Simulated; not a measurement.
# BeSb3: structure types compared, part 2 of 3

Which of 2 starting structures gives the lowest energy for BeSb3? Each is relaxed alike.

DFT PBE, scalar-relativistic, plane waves, PAW. The steps go on from the part before.

## 4. The relaxation (candidate A)

Contents of input.yaml:

```yaml
crystal:
  lattice:
    - [5.199307545, 0.0, 0.0]
    - [-2.5996537725, 4.502732416, 0.0]
    - [0.0, 0.0, 4.6291829376]
  atoms:
    - { symbol: Be, position: [0.0, 0.0, 0.0] }
    - { symbol: Sb, position: [0.0, 0.0, 0.5] }
    - { symbol: Sb, position: [0.3333333333, 0.6666666667, 0.0] }
    - { symbol: Sb, position: [0.6666666667, 0.3333333333, 0.0] }
basis:
  ecutwfc: 420
kpoints:
  mp_grid: { grid: [12, 12, 10] }
hamiltonian:
  xc: pbe
scf:
  occupations: { method: gaussian, width: 0.1 }
output:
  forces: true
  stress: true
  eigenvalues: true
relax:
  adjacent_minimum: "off"
  f_tol: 0.01
  max_steps: 80
  cell: { stress_tol: 0.05 }
```

Run with:

```console
$ dft run input.yaml --threads 1 --pin off --max-ram 2560MiB --backend cpu --events-out ev --progress --plain --runs-dir out
```

The log of the run:

```text
Warning: RAYON_NUM_THREADS=1 ignored (pool sized by the plan → 1); use --threads N
Engine: dft, x86_64-unknown-linux-gnu
Pseudopotentials: kind: paw
Pseudopotential: Be, paw, valence charge 2, recommended cutoff 420 eV (normal), Be.paw
Pseudopotential: Sb, paw, valence charge 15, recommended cutoff 420 eV (normal), Sb.paw
Functional definition: PBE
  parameter kappa = 0.804
  parameter beta = 0.06672455060314922
  exchange = pbe_x(kappa = kappa, mu = beta*pi^2/3)
  correlation = pbe_c(beta = beta)
Crystal: 4 atoms, lattice volume = 108.374 Å³
Basis set: ecut = 420 eV, 2121 PW (Γ), exchange–correlation on 72×72×64 points (8 copies of the dense FFT grid, shifted against one another)
Bands: 29, of which v1, the nominal top of the filled ones, is band 24 counted from 1 (23 counted from 0)
Symmetry: 24 space group operations
Space group: P6/mmm (ITA 191), of the structure as read, at distance tolerance 4.8e-5 Å
k-points: 114 of 1440
Non-local potential: Be, projectors of the file, l = 0: 2, l = 1: 2, l = 2: 1
Non-local potential: Sb, projectors of the file, l = 0: 2, l = 1: 2, l = 2: 2, l = 3: 2
PAW form: soft (Blöchl's): semilocal exchange-correlation on the pseudo side does not see the compensation charge
PAW one-centre angular grid: Be, 110 points (default); XC on 64 Gauss nodes
PAW one-centre angular grid: Sb, 590 points (default); XC on 64 Gauss nodes
Initial density: superposition of atomic densities (neutral atoms: chi_scale 0, normalization atom), corrected by the library's trained network
Initial wavefunctions: pseudopotential atomic-orbital guess
Functional: x = pbe(κ = 0.804, μ = 0.2195149727645171), c = pbe(β = 0.06672455060314922)
SCF iter   1: F=—  HF=-19543.746861 eV  |F-HF|=—  |Δ(HF+E_count)|=         —  Δρ=3.13e-3  dr2=1.62e-2  ethr=1.77e-3  ⟨swp⟩=8.3  Hψ=16063  notcnv=0
preconditioner: auto → Kerker (q_TF=auto, 2.374 Å⁻¹)  [metal: Δε(μ)=0.005 eV  Ē_g=7.332 eV  σ=0.100 eV  W_gap=0.03  n_scr=20 (ndim 8)  ℏωp=14.7 eV  f_vac=0.000  D(μ)=2.38/eV (n_scr^D=20)]
SCF iter   2: F=—  HF=-19543.743083 eV  |F-HF|=—  |Δ(HF+E_count)|=   3.78e-3  Δρ=2.11e-3  dr2=8.58e-3  ethr=3.45e-5  ⟨swp⟩=2.4  Hψ=6204  notcnv=0
SCF iter   3: F=—  HF=-19543.741203 eV  |F-HF|=—  |Δ(HF+E_count)|=   1.88e-3  Δρ=7.64e-4  dr2=5.88e-4  ethr=1.82e-5  ⟨swp⟩=2.0  Hψ=4549  notcnv=0  defer=4
SCF iter   4: F=—  HF=-19543.740905 eV  |F-HF|=—  |Δ(HF+E_count)|=   2.97e-4  Δρ=3.54e-4  dr2=1.75e-4  ethr=1.25e-6  ⟨swp⟩=2.2  Hψ=5880  notcnv=0  defer=4
SCF iter   5: F=—  HF=-19543.740867 eV  |F-HF|=—  |Δ(HF+E_count)|=   3.83e-5  Δρ=9.25e-5  dr2=2.07e-5  ethr=3.73e-7  ⟨swp⟩=2.0  Hψ=5916  notcnv=0  defer=4
SCF iter   6: F=—  HF=-19543.740888 eV  |F-HF|=—  |Δ(HF+E_count)|=   2.13e-5  Δρ=6.63e-5  dr2=7.35e-6  ethr=4.40e-8  ⟨swp⟩=2.0  Hψ=3855  notcnv=0  defer=4
SCF iter   7: F=—  HF=-19543.740887 eV  |F-HF|=—  |Δ(HF+E_count)|=   1.56e-6  Δρ=2.66e-5  dr2=1.44e-6  ethr=1.56e-8  ⟨swp⟩=2.6  Hψ=4669  notcnv=0  defer=4
SCF iter   8: F=—  HF=-19543.740886 eV  |F-HF|=—  |Δ(HF+E_count)|=   4.35e-7  Δρ=8.51e-6  dr2=1.37e-7  ethr=3.05e-9  ⟨swp⟩=2.8  Hψ=5604  notcnv=0  defer=4
SCF iter   9: F=-19543.740886 eV  HF=-19543.740886 eV  |F-HF|=5.08e-9  |Δ(HF+E_count)|=   4.60e-8  Δρ=1.96e-6  dr2=5.99e-9  ethr=2.13e-10  ⟨swp⟩=8.4  Hψ=13004  notcnv=0
the search or the solves at the SCF's close seem to have found levels that the self-consistency loop had missed (the run counts 2). By its estimate they hold under 1e-12 electrons; where the run keeps them, the occupations were computed again with them
SCF 1 converged in 9 iterations: F = -19543.740886 eV  dr2 = 5.99e-9
relax step   1: F+E_penalty+E_count = -19543.74088617 eV  Δ(F+E_penalty+E_count) = +0.000e0 eV  max|allowed force component| = 1.804e-16 eV/Å  Δτ_max = 0.0000 Å  P = +0.206 GPa  Ω = 108.374 Å³  (9 SCF iters, dr2 threshold 1.00e-7 eV, accepted)
Crystal: 4 atoms, lattice volume = 109.168 Å³
Initial density: handed on by an earlier stage of this run
Initial wavefunctions: those handed on with the density
iter 1 solved again at ethr=5.42e-7 eV; its pass at ethr=3.10e-3 eV (dr2=2.55e-4 eV) is discarded
SCF iter   1: F=—  HF=-19543.740969 eV  |F-HF|=—  |Δ(HF+E_count)|=         —  Δρ=2.60e-4  dr2=2.64e-4  ethr=5.42e-7  ⟨swp⟩=3.0  Hψ=18414  notcnv=0
preconditioner: auto → Kerker (q_TF=auto, 2.371 Å⁻¹)  [metal: Δε(μ)=0.008 eV  Ē_g=7.301 eV  σ=0.100 eV  W_gap=0.05  n_scr=20 (ndim 8)  ℏωp=14.7 eV  f_vac=0.000  D(μ)=2.47/eV (n_scr^D=20)]
SCF iter   2: F=—  HF=-19543.740920 eV  |F-HF|=—  |Δ(HF+E_count)|=   4.85e-5  Δρ=1.61e-4  dr2=1.09e-4  ethr=5.42e-7  ⟨swp⟩=1.1  Hψ=3321  notcnv=0
SCF iter   3: F=—  HF=-19543.740906 eV  |F-HF|=—  |Δ(HF+E_count)|=   1.44e-5  Δρ=3.17e-5  dr2=2.48e-6  ethr=2.32e-7  ⟨swp⟩=2.0  Hψ=4065  notcnv=0
SCF iter   4: F=—  HF=-19543.740906 eV  |F-HF|=—  |Δ(HF+E_count)|=   2.48e-8  Δρ=1.19e-5  dr2=4.04e-7  ethr=5.27e-9  ⟨swp⟩=2.2  Hψ=4396  notcnv=0
SCF iter   5: F=-19543.740906 eV  HF=-19543.740906 eV  |F-HF|=1.01e-8  |Δ(HF+E_count)|=   3.72e-8  Δρ=4.52e-6  dr2=3.38e-8  ethr=3.39e-10  ⟨swp⟩=6.5  Hψ=13053  notcnv=0
SCF 2 converged in 5 iterations: F = -19543.740906 eV  dr2 = 3.38e-8
relax step   2: F+E_penalty+E_count = -19543.74090601 eV  Δ(F+E_penalty+E_count) = -1.984e-5 eV  max|allowed force component| = 4.441e-16 eV/Å  Δτ_max = 0.0000 Å  P = -0.149 GPa  Ω = 109.168 Å³  energy of the carried Pulay correction = -1.549e-4 eV  (5 SCF iters, dr2 threshold 1.59e-7 eV, accepted)
Crystal: 4 atoms, lattice volume = 108.838 Å³
iter 1 solved again at ethr=8.81e-8 eV; its pass at ethr=3.10e-3 eV (dr2=4.14e-5 eV) is discarded
SCF iter   1: F=—  HF=-19543.741135 eV  |F-HF|=—  |Δ(HF+E_count)|=         —  Δρ=1.09e-4  dr2=4.60e-5  ethr=8.81e-8  ⟨swp⟩=3.0  Hψ=18328  notcnv=0
preconditioner: auto → Kerker (q_TF=auto, 2.372 Å⁻¹)  [metal: Δε(μ)=0.002 eV  Ē_g=7.316 eV  σ=0.100 eV  W_gap=0.01  n_scr=20 (ndim 8)  ℏωp=14.7 eV  f_vac=0.000  D(μ)=2.45/eV (n_scr^D=20)]
SCF iter   2: F=—  HF=-19543.741145 eV  |F-HF|=—  |Δ(HF+E_count)|=   1.01e-5  Δρ=6.79e-5  dr2=1.88e-5  ethr=8.81e-8  ⟨swp⟩=1.1  Hψ=3328  notcnv=0
SCF iter   3: F=—  HF=-19543.741139 eV  |F-HF|=—  |Δ(HF+E_count)|=   5.51e-6  Δρ=1.25e-5  dr2=3.64e-7  ethr=4.00e-8  ⟨swp⟩=2.0  Hψ=4062  notcnv=0
SCF iter   4: F=-19543.741139 eV  HF=-19543.741139 eV  |F-HF|=5.51e-9  |Δ(HF+E_count)|=   1.91e-8  Δρ=4.27e-6  dr2=5.72e-8  ethr=1.55e-10  ⟨swp⟩=6.8  Hψ=13536  notcnv=0
SCF 3 converged in 4 iterations: F = -19543.741139 eV  dr2 = 5.72e-8
relax step   3: F+E_penalty+E_count = -19543.74113941 eV  Δ(F+E_penalty+E_count) = -2.334e-4 eV  max|allowed force component| = 2.961e-16 eV/Å  Δτ_max = 0.0000 Å  P = -0.004 GPa  Ω = 108.838 Å³  energy of the carried Pulay correction = -9.066e-5 eV  (4 SCF iters, dr2 threshold 7.29e-8 eV, accepted)
Initial wavefunctions: pseudopotential atomic-orbital guess (no wavefunctions were taken with the density)
iter 1 solved again at ethr=2.07e-6 eV; its pass at ethr=3.10e-3 eV (dr2=9.72e-4 eV) is discarded
SCF iter   1: F=—  HF=-19543.741206 eV  |F-HF|=—  |Δ(HF+E_count)|=         —  Δρ=7.18e-6  dr2=8.52e-8  ethr=2.07e-6  ⟨swp⟩=2.6  Hψ=22889  notcnv=0
eigensolver tolerance schedule: the retry pair's looser diagonalisation over-reported the residual by 11402.66 of it (diagonalisation noise at an unbounded share of the residual, at the tolerance the schedule requests for it); recorded, not acted on — ethr = c·dr2/N_el stays at c = 1.0e-1
preconditioner: auto → Kerker (q_TF=auto, 2.372 Å⁻¹)  [metal: Δε(μ)=0.006 eV  Ē_g=7.318 eV  σ=0.100 eV  W_gap=0.03  n_scr=20 (ndim 8)  ℏωp=14.7 eV  f_vac=0.000  D(μ)=2.45/eV (n_scr^D=20)]
SCF iter   2: F=—  HF=-19543.741226 eV  |F-HF|=—  |Δ(HF+E_count)|=   1.97e-5  Δρ=3.70e-6  dr2=3.68e-8  ethr=1.81e-10  ⟨swp⟩=3.4  Hψ=7085  notcnv=0
SCF iter   3: F=—  HF=-19543.741226 eV  |F-HF|=—  |Δ(HF+E_count)|=   6.43e-9  Δρ=2.35e-6  dr2=1.74e-8  ethr=7.82e-11  ⟨swp⟩=1.0  Hψ=3306  notcnv=0
SCF iter   4: F=—  HF=-19543.741226 eV  |F-HF|=—  |Δ(HF+E_count)|=   4.43e-9  Δρ=8.88e-7  dr2=6.11e-10  ethr=3.71e-11  ⟨swp⟩=2.0  Hψ=4297  notcnv=0
SCF iter   5: F=—  HF=-19543.741226 eV  |F-HF|=—  |Δ(HF+E_count)|=  2.26e-10  Δρ=3.29e-7  dr2=1.82e-10  ethr=1.30e-12  ⟨swp⟩=2.2  Hψ=5950  notcnv=0
SCF iter   6: F=—  HF=-19543.741226 eV  |F-HF|=—  |Δ(HF+E_count)|=  3.64e-11  Δρ=2.14e-7  dr2=6.74e-11  ethr=1.00e-12  ⟨swp⟩=1.0  Hψ=3306  notcnv=0
SCF iter   7: F=-19543.741226 eV  HF=-19543.741226 eV  |F-HF|=1.09e-11  |Δ(HF+E_count)|=  1.46e-11  Δρ=6.86e-8  dr2=6.92e-12  ethr=1.00e-12  ⟨swp⟩=4.8  Hψ=10460  notcnv=0
SCF 4 converged in 7 iterations: F = -19543.741226 eV  dr2 = 6.92e-12
relax step   4: F+E_penalty+E_count = -19543.74122623 eV  Δ(F+E_penalty+E_count) = -8.682e-5 eV  max|allowed force component| = 2.961e-16 eV/Å  Δτ_max = 0.0000 Å  P = -0.004 GPa  Ω = 108.838 Å³  stress off target by 9.65e-3 GPa  SCF on the basis re-selected at this cell (its energy is not comparable with the rows above)  (7 SCF iters)
basis re-selected at this cell: Δ(F+E_penalty+E_count) = -8.682e-5 eV, ΔP = -0.000 GPa vs the last step (what re-selecting the basis moved, of the pressure what is left beyond the Pulay correction that the steps carried, after the strain that the cell walked since its last selection, with what the two solves' SCF thresholds leave and, on support functions, any second-order correction that the steps lacked; it is no measure of the basis error at this ecutwfc). This SCF's stress stands 9.65e-3 GPa from its target on what of the cell is left free (relax.cell.stress_tol is 5.00e-2 GPa) and its largest allowed force component is 2.96e-16 eV/Å (relax.f_tol is 1.00e-2 eV/Å): within both
SCF converged after 7 iterations
Free energy (F): -19543.741226 eV
Harris-Foulkes:  -19543.741226 eV  (|F-HF|=1.09e-11)
Internal energy: -19543.728984 eV  (E = F + TS)
E sigma→0 (E₀):  -19543.735105 eV
Entropy (-TS):   -0.012243 eV (-3.061 meV/atom)
Fermi energy:    8.431765 eV
--- Per-component energies (eV) ---
  E_band       = -562.178137
  E_kinetic    = 636.719193
  E_local      = -5117.498656  (includes V_loc(G=0)·N_el)
  E_nonlocal   = 1090.081362
  E_hartree    = 2308.516628
  E_xc         = -432.531249
  E_vxc        = -306.105165  (∫ρ·V_xc dr)
  E_paw        = -13784.222028  (= ΣΔE_a)
  E_vpaw       = -1482.408024  (= ΣTr[D̂ρ^β])
  E_aug_tail   = -0.000005  (compensation charges beyond the density's cutoff)
  E_ewald      = -4244.794229
  E_smearing   = -0.012243  (= −TS)
  E_closure    = 0.000000  (closes the sum)
  Σ components = -19543.741226   (vs F -19543.741226, Δ=0.00e0)
--- Forces (eV/Å), atoms counted from 1 ---
  atom   1  Be     0.00000000     0.00000000     0.00000000
  atom   2  Sb    -0.00000000    -0.00000000     0.00000000
  atom   3  Sb     0.00000000    -0.00000000    -0.00000000
  atom   4  Sb    -0.00000000     0.00000000     0.00000000
  max |Σ_I F_I| component: 1.85e-17 eV/Å
--- Stress (GPa, compression-positive) ---
       -0.001000       0.000000      -0.000000
       -0.000000      -0.001000      -0.000000
       -0.000000      -0.000000      -0.009645
  P = ⅓ Tr σ = -0.0039 GPa (-0.039 kbar)
--- Band table (eV; the first three rows and the last of 114) ---
  k-point 0: bands = ["-20.8041", "-20.8041", "-20.7764", "-20.7522", "-20.7522", "-20.7329", "-20.7329", "-20.7074", "-20.7074", "-20.6839", "-20.6236", "-20.6236", "-20.5703", "-20.5389", "-20.5389", "-3.5557", "0.0948", "2.0399", "4.2846", "5.2386", "5.2386", "5.4625", "5.4625", "8.4004", "8.7984", "10.5534", "10.9335", "10.9335", "13.7372"]
  k-point 1: bands = ["-20.8041", "-20.8041", "-20.7762", "-20.7523", "-20.7523", "-20.7330", "-20.7330", "-20.7074", "-20.7074", "-20.6838", "-20.6235", "-20.6235", "-20.5706", "-20.5390", "-20.5390", "-3.5111", "-0.0176", "2.0566", "4.3000", "5.2573", "5.2573", "5.5324", "5.5324", "8.1705", "9.0809", "10.3816", "10.5742", "10.5742", "14.1100"]
  k-point 2: bands = ["-20.8041", "-20.8041", "-20.7758", "-20.7527", "-20.7527", "-20.7332", "-20.7332", "-20.7072", "-20.7072", "-20.6835", "-20.6232", "-20.6232", "-20.5714", "-20.5392", "-20.5392", "-3.3830", "-0.3160", "2.1013", "4.3712", "5.3074", "5.3074", "5.7402", "5.7402", "7.6338", "9.7950", "9.7950", "9.8583", "9.9819", "13.8777"]
  k-point 113: bands = ["-20.8560", "-20.8015", "-20.8015", "-20.7579", "-20.7300", "-20.7300", "-20.7016", "-20.6952", "-20.6952", "-20.6790", "-20.6233", "-20.6233", "-20.5733", "-20.5407", "-20.5407", "-1.0760", "-1.0760", "-0.8941", "1.8271", "5.2044", "5.2044", "7.2880", "7.7952", "7.7952", "10.0153", "10.0153", "13.4498", "13.4498", "13.4750"]
--- Relaxed structure (3 steps of the walk, 3 accepted, 1 SCFs on fresh bases) ---
  F+E_penalty+E_count = -19543.74122623 eV   max|allowed force component| = 2.961e-16 eV/Å   (the final SCF, on the basis selected at the relaxed cell)
  cell:  # Å, volume = 108.8383 Å³
    - [5.209434491464226, 1.0081347081797522e-32, 8.4011225681646e-34]
    - [-2.604717245732113, 4.511502608958888, 7.92541465647988e-34]
    - [7.479906297692339e-34, 1.2466510496153895e-33, 4.630946879600652]
  atoms:
    - { symbol: Be, position: [1.9890906978437734e-34, -3.742591266005088e-35, 8.236092143148846e-84] }
    - { symbol: Sb, position: [2.0724879626307666e-34, 4.099028529434144e-35, 0.49999999999999994] }
    - { symbol: Sb, position: [0.33333333333333326, 0.6666666666666666, -6.41463530422127e-50] }
    - { symbol: Sb, position: [0.6666666666666666, 0.33333333333333326, -2.1382117680737565e-50] }
```

Wall time 73 s (1 thread of Intel Xeon Platinum 8259CL at 2.50GHz (Skylake/Cascade Lake), shared host); peak memory 0.63 GiB.

Step by step:

| step | energy from step 1 (eV/cell) | largest force component (eV/Å) | pressure (GPa) | volume (Å³) |
| --- | --- | --- | --- | --- |
| 1 | 0.0000 | 0.0000 | 0.21 | 108.37 |
| 2 | 0.0000 | 0.0000 | -0.15 | 109.17 |
| 3 | -0.0003 | 0.0000 | 0.00 | 108.84 |
| 4 | -0.0003 | 0.0000 | 0.00 | 108.84 |

Step 1 is the start. Step 4 repeats the geometry before it on a plane-wave basis chosen anew for that cell, so its energy need not be comparable with the rows above.

|  | before | after | change |
| --- | --- | --- | --- |
| a (Å) | 5.199 | 5.209 | +0.2 % |
| b (Å) | 5.199 | 5.209 | +0.2 % |
| c (Å) | 4.629 | 4.631 | 0.0 % |
| volume (Å³/atom) | 27.09 | 27.21 | +0.4 % |
| shortest distance (Å) | 2.315 | 2.315 | 0.0 % |
| space group (0.01 Å) | P6/mmm | P6/mmm | same |

Forces and stress were held to the start's 24 operations: a distortion of lower symmetry was not tested.

## 5. A further run, with the input changed

Contents of input.yaml:

```yaml
crystal:
  lattice:
    - [5.2094344915, 0.0, 0.0]
    - [-2.6047172457, 4.511502609, 0.0]
    - [0.0, 0.0, 4.6309468796]
  atoms:
    - { symbol: Be, position: [0.0, 0.0, 0.0] }
    - { symbol: Sb, position: [0.0, 0.0, 0.5] }
    - { symbol: Sb, position: [0.3333333333, 0.6666666667, 0.0] }
    - { symbol: Sb, position: [0.6666666667, 0.3333333333, 0.0] }
basis:
  ecutwfc: 420
kpoints:
  mp_grid: { grid: [12, 12, 10] }
hamiltonian:
  xc: pbe
  pseudopotentials: { kind: nc }
scf:
  occupations: { method: gaussian, width: 0.1 }
  max_iter: 60
output:
  forces: true
  eigenvalues: true
  stress: true
magnetization:
  spin_polarized: true
  spin_orbit: true
```

Run with:

```console
$ dft run input.yaml --threads 1 --pin off --max-ram 2560MiB --backend cpu --events-out ev --progress --plain --runs-dir out
```

The log of the run:

```text
Error: 2 input errors — fix all and re-run
  1. inconsistent input (magnetization.spin_orbit, magnetization.noncollinear): true requires noncollinear: true — spin–orbit coupling acts on 2-spinor wavefunctions; set both flags
  2. inconsistent input (magnetization.spin_orbit, hamiltonian.pseudopotentials.kind): true requires a fully-relativistic hamiltonian.pseudopotentials.kind (nc_fr or paw_fr), or kind: all_electron without datasets and paw, which then solves Dirac's equation on LAPW. paw_fr resolves this project's PAW files (source: dft) by j as it reads them
```

Run time: 0.03 s. Hardware: 1 thread of Intel Xeon Platinum 8259CL at 2.50GHz (Skylake/Cascade Lake), shared host; peak memory 0.041 GiB.

## 6. Diagnosis

The program refused the input before any cycle. It says: «2 input errors — fix all and re-run 1. inconsistent input (magnetization.spin_orbit, magnetization.noncollinear): true requires noncollinear: true — spin–orbit coupling acts on 2-spinor wavefunctions; set both flags»

The suspect setting: magnetization.spin_orbit is true. Spin-orbit coupling was asked of a set-up that can't carry it.

What to do: delete magnetization.spin_orbit (the default then holds).

## 7. Candidate B: ReO3 type (Pm-3m, No. 221)

The structure is cubic, space group Pm-3m (No. 221). The conventional cell has a = 4.865 Å, b = 4.865 Å, c = 4.865 Å, α = 90.00°, β = 90.00°, γ = 90.00°. Around Be (site symmetry m-3m) lie 6 Sb at 2.43 Å. Sb (site symmetry 4/mmm) is surrounded by 2 Be at 2.43 Å.

```xyz
4
Lattice="4.8655 0.0000 0.0000 0.0000 4.8655 0.0000 0.0000 0.0000 4.8655" Properties=species:S:1:pos:R:3 pbc="T T T"
Be    0.0000    0.0000    0.0000
Sb    2.4327    0.0000    0.0000
Sb    0.0000    2.4327    0.0000
Sb    0.0000    0.0000    2.4327
```

## 8. A first look at the start (candidate B)

Contents of input.yaml:

```yaml
crystal:
  lattice:
    - [4.8654875423, 0.0, 0.0]
    - [0.0, 4.8654875423, 0.0]
    - [0.0, 0.0, 4.8654875423]
  atoms:
    - { symbol: Be, position: [0.0, 0.0, 0.0] }
    - { symbol: Sb, position: [0.5, 0.0, 0.0] }
    - { symbol: Sb, position: [0.0, 0.5, 0.0] }
    - { symbol: Sb, position: [0.0, 0.0, 0.5] }
basis:
  ecutwfc: 420
kpoints:
  mp_grid: { grid: [4, 4, 4] }
hamiltonian:
  xc: pbe
scf:
  occupations: { method: gaussian, width: 0.1 }
  lower_state_search: "off"
output:
  forces: true
  stress: true
  eigenvalues: true
```

Run with:

```console
$ dft run input.yaml --threads 1 --pin off --max-ram 2560MiB --backend cpu --events-out ev --progress --plain --runs-dir out
```

The log of the run (excerpt; [...] marks lines left out):

```text
[...]
SCF converged after 6 iterations
Free energy (F): -19543.543136 eV
[...]
E sigma→0 (E₀):  -19543.536335 eV
Entropy (-TS):   -0.013603 eV (-3.401 meV/atom)
Fermi energy:    7.744842 eV
[...]
--- Forces (eV/Å), atoms counted from 1 ---
  atom   1  Be     0.00000000    -0.00000000     0.00000000
  atom   2  Sb    -0.00000000    -0.00000000    -0.00000000
  atom   3  Sb     0.00000000    -0.00000000     0.00000000
  atom   4  Sb     0.00000000     0.00000000     0.00000000
[...]
--- Stress (GPa, compression-positive) ---
        3.255852       0.000000       0.000000
        0.000000       3.255852       0.000000
        0.000000       0.000000       3.255852
  P = ⅓ Tr σ = 3.2559 GPa (32.559 kbar)
--- Band table (eV; the first three rows and the last of 10) ---
[...]
```

Wall time 2.3 s (1 thread of Intel Xeon Platinum 8259CL at 2.50GHz (Skylake/Cascade Lake), shared host); peak memory 0.39 GiB.

The probe gives pressure 3.3 GPa, largest force 0.00 eV/Å, gap on this mesh none (metal). The gap decides the next run's mesh: 10×10×10 points.

(Continued in part 3 of 3.)
